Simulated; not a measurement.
# Titanium, beta-Sn type under r²SCAN: from relaxation to bulk modulus, part 2 of 2

The plan for titanium in the beta-Sn type structure: relax it, solve it on a dense k-mesh, switch on spin-orbit coupling, then scale the cell to 7 volumes from 88 to 112 % of the relaxed one and try a fit of the equation of state. The k-meshes are 13×13×9 for the relaxation; 20×20×11 for the dense run; 12×12×7 for spin-orbit coupling; 14×14×8 for the volumes.

DFT, r2SCAN, plane waves (500 eV) with PAW, scalar-relativistic.

## 3. The energy on a finer k-mesh

The input, input.yaml:

```yaml
crystal:
  lattice:
    - [-1.6201637481, 1.9757895265, 1.4463750422]
    - [1.9757895265, -1.6201637481, 1.4463750422]
    - [3.2331480805, 3.2331480805, -0.7950457778]
  atoms:
    - { symbol: Ti, position: [0.0416786235, 0.9583213765, 0.0] }
    - { symbol: Ti, position: [0.7083213765, 0.2916786235, 0.5] }
hamiltonian:
  xc: r2scan
  pseudopotentials:
    kind: paw
    paw:
      Ti: "pseudopotentials/Ti.paw"
basis:
  ecutwfc: 500
  fft_grid_basis: typed
kpoints:
  mp_grid: { grid: [20, 20, 11], shift: [0, 0, 0] }
magnetization:
  spin_polarized: false
scf:
  occupations: { method: fermi_dirac, width: 0.1 }
```

Run with:

```
> dft run input.yaml --threads 1 --pin off --max-ram 3584MiB --backend cpu --events-out ev --progress --plain --runs-dir out
```

Log, shortened:

```text
Warning: 4 symmetry operations that the atoms keep within the bar at which the run's group was sought (crystal.symmetry.tolerance 1.0e-5, or twice it) were not taken beside the 4 unitary ones that the detection took (of a slab, those that keep its plane). If the more symmetric cell is [...]
Pseudopotentials: kind: paw
Pseudopotential: Ti, paw, valence charge 12, recommended cutoff 500 eV (meta_gga), <dir>
Functional definition: r2SCAN
[...]
Crystal: 2 atoms, lattice volume = 34.649 Å³
[...]
Symmetry: 4 space group operations
Space group: C2/c (ITA 15), of the structure as read, at distance tolerance 3.3e-5 Å
k-points: 1161 of 4400
[...]
SCF iter   1: F=—  HF=-5008.725058 eV  |F-HF|=—  |Δ(HF+E_count)|=         —  Δρ=1.63e-2  dr2=8.20e-2  dr2_τ=1.56e-2  ethr=1.77e-3  ⟨swp⟩=3.4  Hψ=78265  notcnv=0
[...]
SCF iter   6: F=-5008.769962 eV  HF=-5008.769962 eV  |F-HF|=1.61e-10  |Δ(HF+E_count)|=   5.38e-8  Δρ=4.99e-6  dr2=4.62e-9  dr2_τ=4.09e-10  ethr=4.17e-10  ⟨swp⟩=2.0  Hψ=37434  notcnv=0
[...]
SCF converged after 6 iterations
Free energy (F): -5008.769962 eV
[...]
E sigma→0 (E₀):  -5008.737549 eV
Entropy (-TS):   -0.064826 eV (-32.413 meV/atom)
Fermi energy:    13.437346 eV
[...]
```

Wall time 74 s (1 thread of Intel Xeon Platinum 8259CL at 2.50GHz (Skylake/Cascade Lake), shared host); peak memory 1.1 GiB.

## 4. A two-component run at the same geometry

input.yaml: that of step 3 with these lines changed.

```diff
@@ -11,3 +11,3 @@
   pseudopotentials:
-    kind: paw
+    kind: paw_fr
     paw:
@@ -18,5 +18,6 @@
 kpoints:
-  mp_grid: { grid: [20, 20, 11], shift: [0, 0, 0] }
+  mp_grid: { grid: [12, 12, 7], shift: [0, 0, 0] }
 magnetization:
-  spin_polarized: false
+  noncollinear: true
+  spin_orbit: true
 scf:
```

Run with:

```
> dft run input.yaml --threads 1 --pin off --max-ram 3584MiB --backend cpu --events-out ev --progress --plain --runs-dir out
```

Log, shortened:

```text
Warning: 4 symmetry operations that the atoms keep within the bar at which the run's group was sought (crystal.symmetry.tolerance 1.0e-5, or twice it) were not taken beside the 4 unitary ones that the detection took (of a slab, those that keep its plane). If the more symmetric cell is [...]
Pseudopotentials: kind: paw_fr
Pseudopotential: Ti, paw_fr, valence charge 12, recommended cutoff 500 eV (meta_gga), <dir>
[... 1 set-up line as earlier in the session ...]
[...]
SCF converged after 7 iterations
Magnetization: |M| = 0.0000 μB,  M = (+0.0000, +0.0000, +0.0000) μB
Absolute magnetization: 0.0000 μB (∫|m|)
  site 0: m = (+0.0000, +0.0000, +0.0000) μB, |m| = 0.0000 μB  (R = 1.19 Å)
  site 1: m = (+0.0000, +0.0000, +0.0000) μB, |m| = 0.0000 μB  (R = 1.19 Å)
Free energy (F): -5007.221481 eV
[...]
E sigma→0 (E₀):  -5007.189021 eV
Entropy (-TS):   -0.064919 eV (-32.459 meV/atom)
Fermi energy:    13.437343 eV
[...]
```

Wall time 2 min (1 thread of Intel Xeon Platinum 8259CL at 2.50GHz (Skylake/Cascade Lake), shared host); peak memory 1 GiB.

With and without spin-orbit coupling:

|  | scalar-relativistic | with spin-orbit coupling |
| --- | --- | --- |
| k-mesh | 20×20×11 | 12×12×7 |
| gap on the mesh | none (levels filled in part) | none (levels filled in part) |

The meshes differ, so small differences between the columns need not come from spin-orbit coupling.

## 5. Volume × 0.88

The input, input.yaml:

```yaml
crystal:
  lattice:
    - [-1.5525769509, 1.8933674341, 1.3860380196]
    - [1.8933674341, -1.5525769509, 1.3860380196]
    - [3.0982739827, 3.0982739827, -0.7618796254]
  atoms:
    - { symbol: Ti, position: [0.0416786235, 0.9583213765, 0.0] }
    - { symbol: Ti, position: [0.7083213765, 0.2916786235, 0.5] }
hamiltonian:
  xc: r2scan
  pseudopotentials:
    kind: paw
    paw:
      Ti: "pseudopotentials/Ti.paw"
basis:
  ecutwfc: 500
  fft_grid_basis: typed
kpoints:
  mp_grid: { grid: [14, 14, 8], shift: [0, 0, 0] }
magnetization:
  spin_polarized: false
scf:
  occupations: { method: fermi_dirac, width: 0.1 }
  lower_state_search: "off"
output:
  stress: true
```

Run with:

```
> dft run input.yaml --threads 1 --pin off --max-ram 3584MiB --backend cpu --events-out ev --progress --plain --runs-dir out
```

Log, shortened:

```text
Warning: 4 symmetry operations that the atoms keep within the bar at which the run's group was sought (crystal.symmetry.tolerance 1.0e-5, or twice it) were not taken beside the 4 unitary ones that the detection took (of a slab, those that keep its plane). If the more symmetric cell is [...]
[... 3 set-up lines as earlier in the session ...]
[...]
Crystal: 2 atoms, lattice volume = 30.491 Å³
[...]
SCF iter   6: F=-5008.550792 eV  HF=-5008.550792 eV  |F-HF|=8.69e-10  |Δ(HF+E_count)|=   1.21e-7  Δρ=5.24e-6  dr2=4.29e-9  dr2_τ=4.28e-10  ethr=4.17e-10  ⟨swp⟩=4.0  Hψ=20944  notcnv=0
[...]
SCF converged after 6 iterations
Free energy (F): -5008.550792 eV
[...]
E sigma→0 (E₀):  -5008.522564 eV
Entropy (-TS):   -0.056455 eV (-28.228 meV/atom)
Fermi energy:    15.579629 eV
[...]
--- Stress (GPa, compression-positive) ---
       18.531053      -0.039299       0.010463
       -0.039299      18.531053       0.010463
        0.010463       0.010463      18.568401
  P = ⅓ Tr σ = 18.5435 GPa (185.435 kbar)
```

Run time: 34 s. Hardware: 1 thread of Intel Xeon Platinum 8259CL at 2.50GHz (Skylake/Cascade Lake), shared host; peak memory 0.75 GiB.

## 6. Volume × 0.92

input.yaml: that of step 5 with these lines changed.

```diff
@@ -2,5 +2,5 @@
   lattice:
-    - [-1.5525769509, 1.8933674341, 1.3860380196]
-    - [1.8933674341, -1.5525769509, 1.3860380196]
-    - [3.0982739827, 3.0982739827, -0.7618796254]
+    - [-1.5757531581, 1.9216308164, 1.4067282045]
+    - [1.9216308164, -1.5757531581, 1.4067282045]
+    - [3.1445236966, 3.1445236966, -0.7732526398]
   atoms:
```

Run with:

```
> dft run input.yaml --threads 1 --pin off --max-ram 3584MiB --backend cpu --events-out ev --progress --plain --runs-dir out
```

Log, shortened:

```text
Warning: 4 symmetry operations that the atoms keep within the bar at which the run's group was sought (crystal.symmetry.tolerance 1.0e-5, or twice it) were not taken beside the 4 unitary ones that the detection took (of a slab, those that keep its plane). If the more symmetric cell is [...]
[... 3 set-up lines as earlier in the session ...]
[...]
Crystal: 2 atoms, lattice volume = 31.877 Å³
[...]
SCF iter   6: F=-5008.678643 eV  HF=-5008.678643 eV  |F-HF|=3.85e-10  |Δ(HF+E_count)|=   1.05e-7  Δρ=4.74e-6  dr2=3.90e-9  dr2_τ=3.34e-10  ethr=3.93e-10  ⟨swp⟩=2.0  Hψ=26070  notcnv=0
[...]
SCF converged after 6 iterations
Free energy (F): -5008.678643 eV
[...]
E sigma→0 (E₀):  -5008.649266 eV
Entropy (-TS):   -0.058753 eV (-29.376 meV/atom)
Fermi energy:    14.806889 eV
[...]
--- Stress (GPa, compression-positive) ---
       11.221057      -0.034031       0.009203
       -0.034031      11.221057       0.009203
        0.009203       0.009203      11.253510
  P = ⅓ Tr σ = 11.2319 GPa (112.319 kbar)
```

Run time: 31 s. Hardware: 1 thread of Intel Xeon Platinum 8259CL at 2.50GHz (Skylake/Cascade Lake), shared host; peak memory 0.77 GiB.

## 7. Volume × 0.96

input.yaml: that of step 6 with these lines changed.

```diff
@@ -2,5 +2,5 @@
   lattice:
-    - [-1.5757531581, 1.9216308164, 1.4067282045]
-    - [1.9216308164, -1.5757531581, 1.4067282045]
-    - [3.1445236966, 3.1445236966, -0.7732526398]
+    - [-1.5982669592, 1.9490863946, 1.4268270372]
+    - [1.9490863946, -1.5982669592, 1.4268270372]
+    - [3.1894515337, 3.1894515337, -0.7843005987]
   atoms:
```

Run with:

```
> dft run input.yaml --threads 1 --pin off --max-ram 3584MiB --backend cpu --events-out ev --progress --plain --runs-dir out
```

Log, shortened:

```text
Warning: 4 symmetry operations that the atoms keep within the bar at which the run's group was sought (crystal.symmetry.tolerance 1.0e-5, or twice it) were not taken beside the 4 unitary ones that the detection took (of a slab, those that keep its plane). If the more symmetric cell is [...]
[... 3 set-up lines as earlier in the session ...]
[...]
Crystal: 2 atoms, lattice volume = 33.263 Å³
[...]
SCF iter   6: F=-5008.748562 eV  HF=-5008.748562 eV  |F-HF|=4.17e-10  |Δ(HF+E_count)|=   7.59e-8  Δρ=4.53e-6  dr2=3.67e-9  dr2_τ=3.07e-10  ethr=3.90e-10  ⟨swp⟩=2.0  Hψ=25340  notcnv=0
[...]
SCF converged after 6 iterations
Free energy (F): -5008.748562 eV
[...]
E sigma→0 (E₀):  -5008.717829 eV
Entropy (-TS):   -0.061466 eV (-30.733 meV/atom)
Fermi energy:    14.095231 eV
[...]
--- Stress (GPa, compression-positive) ---
        5.108385      -0.020992       0.006005
       -0.020992       5.108385       0.006005
        0.006005       0.006005       5.128621
  P = ⅓ Tr σ = 5.1151 GPa (51.151 kbar)
```

Run time: 36 s. Hardware: 1 thread of Intel Xeon Platinum 8259CL at 2.50GHz (Skylake/Cascade Lake), shared host; peak memory 0.77 GiB.

## 8. Volume × 1.0

input.yaml: that of step 7 with these lines changed.

```diff
@@ -2,5 +2,5 @@
   lattice:
-    - [-1.5982669592, 1.9490863946, 1.4268270372]
-    - [1.9490863946, -1.5982669592, 1.4268270372]
-    - [3.1894515337, 3.1894515337, -0.7843005987]
+    - [-1.6201637481, 1.9757895265, 1.4463750422]
+    - [1.9757895265, -1.6201637481, 1.4463750422]
+    - [3.2331480805, 3.2331480805, -0.7950457778]
   atoms:
@@ -26 +26,5 @@
   stress: true
+  write_density: true
+  write_potential: true
+  elf: true
+  volumetric_format: npy
```

Run with:

```
> dft run input.yaml --threads 1 --pin off --max-ram 3584MiB --backend cpu --events-out ev --progress --plain --runs-dir out
```

Log, shortened:

```text
Warning: 4 symmetry operations that the atoms keep within the bar at which the run's group was sought (crystal.symmetry.tolerance 1.0e-5, or twice it) were not taken beside the 4 unitary ones that the detection took (of a slab, those that keep its plane). If the more symmetric cell is [...]
[... 3 set-up lines as earlier in the session ...]
[...]
Crystal: 2 atoms, lattice volume = 34.649 Å³
[...]
SCF converged after 6 iterations
Free energy (F): -5008.770032 eV
[...]
E sigma→0 (E₀):  -5008.737773 eV
Entropy (-TS):   -0.064517 eV (-32.258 meV/atom)
Fermi energy:    13.437215 eV
[...]
--- Stress (GPa, compression-positive) ---
       -0.001578      -0.003987       0.001814
       -0.003987      -0.001578       0.001814
        0.001814       0.001814       0.002680
  P = ⅓ Tr σ = -0.0002 GPa (-0.002 kbar)
--- Band table (eV; the first three rows and the last of 429) ---
  k-point 0: bands = ["-45.7950", "-45.6495", "-21.3439", "-20.6802", "-20.6802", "-20.5994", "-20.5759", "-20.5759", "6.8046", "10.5885", "14.0504", "14.3169", "14.3172", "14.4441", "14.8522", "14.8523"]
[...]
```

Wall time 42 s (1 thread of Intel Xeon Platinum 8259CL at 2.50GHz (Skylake/Cascade Lake), shared host); peak memory 0.78 GiB.

Density in a lattice plane of the grid's cell (edges 2.94 and 4.64 Å, at 0.292 of the third edge), which holds Ti.

Ten even steps from '0' (0.18 e/Å³) to '9' (9.93 e/Å³):
```
0000000000000000
0000000000000000
0000000000000000
0000000000000000
0000000000000000
0000000000000000
0000000000121100
0000000012455420
0000000025788741
0000000136899852
0000000025788741
0000000012455420
0000000000121100
0000000000000000
0000000000000000
0000000000000000
0000000000000000
0000000000000000
0000000000000000
0000000000000000
```
Columns run along the first of these edges and rows up along the second, over one cell in 16 and 20 even steps from the bottom left corner. Atoms in the plane (fractional): Ti at (0.71, 0.50).

ELF in the same plane.

Ten even steps from ' ' (0.04) to '@' (0.73):
```
..::::----::....--**%%@@@@%%++::
..............::==**@@@@@@%%++--
::............--++##%%@@%%%%**==
----::::::::--==++++********++==
--==++++++====--::::::::::::::--
::--++****++--......::--::::....
..::==**++--....::==**####++--..
....--====::..::++##%%####%%##==
--..::----....==####++::--**%%##
==..::--::..::++%%**::    --%%##
--..::----....==####++::--**%%##
....--====::..::++##%%####%%##==
..::==**++--....::==**####++--..
::--++****++--......::--::::....
--==++++++====--::::::::::::::--
----::::::::--==++++********++==
::............--++##%%@@%%%%**==
..............::==**@@@@@@%%++--
..::::----::....--**%%@@@@%%++::
..::--====::....--**%%@@@@##++::
```
Columns run along the first of these edges and rows up along the second, over one cell in 16 and 20 even steps from the bottom left corner. Atoms in the plane (fractional): Ti at (0.71, 0.50).

Both are smooth fields of the valence electrons: close to the nuclei they are not physical.

Maxima of ELF outside the ion cores: 0.78 between the atoms, 2.0 Å from Ti.

## 9. Volume × 1.04

input.yaml: that of step 8 with these lines changed.

```diff
@@ -2,5 +2,5 @@
   lattice:
-    - [-1.6201637481, 1.9757895265, 1.4463750422]
-    - [1.9757895265, -1.6201637481, 1.4463750422]
-    - [3.2331480805, 3.2331480805, -0.7950457778]
+    - [-1.6414841372, 2.0017897387, 1.4654084754]
+    - [2.0017897387, -1.6414841372, 1.4654084754]
+    - [3.2756943817, 3.2756943817, -0.8055081062]
   atoms:
@@ -26,5 +26 @@
   stress: true
-  write_density: true
-  write_potential: true
-  elf: true
-  volumetric_format: npy
```

Run with:

```
> dft run input.yaml --threads 1 --pin off --max-ram 3584MiB --backend cpu --events-out ev --progress --plain --runs-dir out
```

Log, shortened:

```text
Warning: 4 symmetry operations that the atoms keep within the bar at which the run's group was sought (crystal.symmetry.tolerance 1.0e-5, or twice it) were not taken beside the 4 unitary ones that the detection took (of a slab, those that keep its plane). If the more symmetric cell is [...]
[... 3 set-up lines as earlier in the session ...]
[...]
Crystal: 2 atoms, lattice volume = 36.034 Å³
[...]
SCF iter   6: F=-5008.750990 eV  HF=-5008.750990 eV  |F-HF|=3.67e-10  |Δ(HF+E_count)|=   2.60e-8  Δρ=5.29e-6  dr2=5.29e-9  dr2_τ=4.86e-10  ethr=4.17e-10  ⟨swp⟩=4.0  Hψ=21038  notcnv=0
[...]
SCF converged after 6 iterations
Free energy (F): -5008.750990 eV
[...]
E sigma→0 (E₀):  -5008.717090 eV
Entropy (-TS):   -0.067801 eV (-33.900 meV/atom)
Fermi energy:    12.826705 eV
[...]
--- Stress (GPa, compression-positive) ---
       -4.270767       0.014604      -0.002783
        0.014604      -4.270767      -0.002783
       -0.002783      -0.002783      -4.283987
  P = ⅓ Tr σ = -4.2752 GPa (-42.752 kbar)
```

Run time: 39 s. Hardware: 1 thread of Intel Xeon Platinum 8259CL at 2.50GHz (Skylake/Cascade Lake), shared host; peak memory 0.79 GiB.

## 10. Volume × 1.08

input.yaml: that of step 9 with these lines changed.

```diff
@@ -2,5 +2,5 @@
   lattice:
-    - [-1.6414841372, 2.0017897387, 1.4654084754]
-    - [2.0017897387, -1.6414841372, 1.4654084754]
-    - [3.2756943817, 3.2756943817, -0.8055081062]
+    - [-1.6622646234, 2.0271315396, 1.4839599192]
+    - [2.0271315396, -1.6622646234, 1.4839599192]
+    - [3.3171632698, 3.3171632698, -0.8157054939]
   atoms:
```

Run with:

```
> dft run input.yaml --threads 1 --pin off --max-ram 3584MiB --backend cpu --events-out ev --progress --plain --runs-dir out
```

Log, shortened:

```text
Warning: 4 symmetry operations that the atoms keep within the bar at which the run's group was sought (crystal.symmetry.tolerance 1.0e-5, or twice it) were not taken beside the 4 unitary ones that the detection took (of a slab, those that keep its plane). If the more symmetric cell is [...]
[... 3 set-up lines as earlier in the session ...]
[...]
Crystal: 2 atoms, lattice volume = 37.420 Å³
[...]
SCF iter   6: F=-5008.698113 eV  HF=-5008.698113 eV  |F-HF|=7.72e-10  |Δ(HF+E_count)|=   6.43e-9  Δρ=5.89e-6  dr2=6.75e-9  dr2_τ=6.39e-10  ethr=4.17e-10  ⟨swp⟩=4.0  Hψ=22931  notcnv=0
[...]
SCF converged after 6 iterations
Free energy (F): -5008.698113 eV
[...]
E sigma→0 (E₀):  -5008.662491 eV
Entropy (-TS):   -0.071245 eV (-35.622 meV/atom)
Fermi energy:    12.258655 eV
[...]
--- Stress (GPa, compression-positive) ---
       -7.834258       0.031556      -0.006985
        0.031556      -7.834258      -0.006985
       -0.006985      -0.006985      -7.863443
  P = ⅓ Tr σ = -7.8440 GPa (-78.440 kbar)
```

Run time: 47 s. Hardware: 1 thread of Intel Xeon Platinum 8259CL at 2.50GHz (Skylake/Cascade Lake), shared host; peak memory 0.93 GiB.

## 11. Volume × 1.12

input.yaml: that of step 10 with these lines changed.

```diff
@@ -2,5 +2,5 @@
   lattice:
-    - [-1.6622646234, 2.0271315396, 1.4839599192]
-    - [2.0271315396, -1.6622646234, 1.4839599192]
-    - [3.3171632698, 3.3171632698, -0.8157054939]
+    - [-1.6825381412, 2.0518550926, 1.5020587751]
+    - [2.0518550926, -1.6825381412, 1.5020587751]
+    - [3.3576204677, 3.3576204677, -0.8256541024]
   atoms:
```

Run with:

```
> dft run input.yaml --threads 1 --pin off --max-ram 3584MiB --backend cpu --events-out ev --progress --plain --runs-dir out
```

Log, shortened:

```text
Warning: 4 symmetry operations that the atoms keep within the bar at which the run's group was sought (crystal.symmetry.tolerance 1.0e-5, or twice it) were not taken beside the 4 unitary ones that the detection took (of a slab, those that keep its plane). If the more symmetric cell is [...]
[... 3 set-up lines as earlier in the session ...]
[...]
Crystal: 2 atoms, lattice volume = 38.806 Å³
[...]
SCF iter   6: F=-5008.617010 eV  HF=-5008.617010 eV  |F-HF|=8.29e-10  |Δ(HF+E_count)|=   3.46e-8  Δρ=6.23e-6  dr2=8.02e-9  dr2_τ=7.68e-10  ethr=4.17e-10  ⟨swp⟩=4.0  Hψ=22907  notcnv=0
[...]
SCF converged after 6 iterations
Free energy (F): -5008.617010 eV
[...]
E sigma→0 (E₀):  -5008.579600 eV
Entropy (-TS):   -0.074820 eV (-37.410 meV/atom)
Fermi energy:    11.728818 eV
[...]
--- Stress (GPa, compression-positive) ---
      -10.803225       0.043847      -0.010043
        0.043847     -10.803225      -0.010043
       -0.010043      -0.010043     -10.844002
  P = ⅓ Tr σ = -10.8168 GPa (-108.168 kbar)
```

Wall time 46 s (1 thread of Intel Xeon Platinum 8259CL at 2.50GHz (Skylake/Cascade Lake), shared host); peak memory 0.95 GiB.

## 12. Energy and pressure against volume

The cell was scaled evenly, with its shape and the fractional positions fixed.

| V (Å³/atom) | E − E₀ (meV/atom) | P from the stress (GPa) | P from the fit (GPa) |
| --- | --- | --- | --- |
| 15.245 | 107.6 | 18.54 | 18.45 |
| 15.938 | 44.2 | 11.23 | 11.08 |
| 16.631 | 10.0 | 5.12 | 4.94 |
| 17.324 | 0.0 | 0.00 | -0.18 |
| 18.017 | 10.3 | -4.28 | -4.46 |
| 18.710 | 37.6 | -7.84 | -8.05 |
| 19.403 | 79.1 | -10.82 | -11.04 |

Fit (Birch-Murnaghan, third order): V₀ = 17.298 Å³/atom, B₀ = 118 GPa, B₀′ = 3.5, largest residual 0.02 meV/atom.

The fit is made to E(σ → 0), while the stress belongs to the free energy F; that is one source of the offset between the two pressures.

## 13. Results

This closing draws on all 2 parts.

```
                      quantity                                   value
space group (spins left aside)                      P6_3/mmc (No. 194)
             conventional cell  a = 2.936 Å, c = 4.641 Å (c/a = 1.581)
                        volume                          17.324 Å³/atom
             shortest distance                                 2.874 Å
               gap on the mesh            none (levels filled in part)
               relative to hcp                             +1 meV/atom
                   V₀, B₀, B₀′            17.298 Å³/atom, 118 GPa, 3.5
```

What this shows: The relaxation shrank the cell by 6.6 % in volume. The cell has left its prototype: it ends as hcp. What follows belongs to that structure, not to the type named at the start. The mesh has less symmetry than the lattice, which may have let the distortion in. Against the reference form of titanium (hcp, computed apart with the same settings) it stands 1 meV/atom higher, within what mesh and smearing can decide. No gap shows: it is a metal or semimetal at this level. The total energy of the spin-orbit run lies +0.77 eV/atom from the scalar one, but the two kinds of run don't share a zero of energy: only differences within one kind count. B₀ comes out at 118 GPa; letting shape and positions relax at each volume could only lower it.
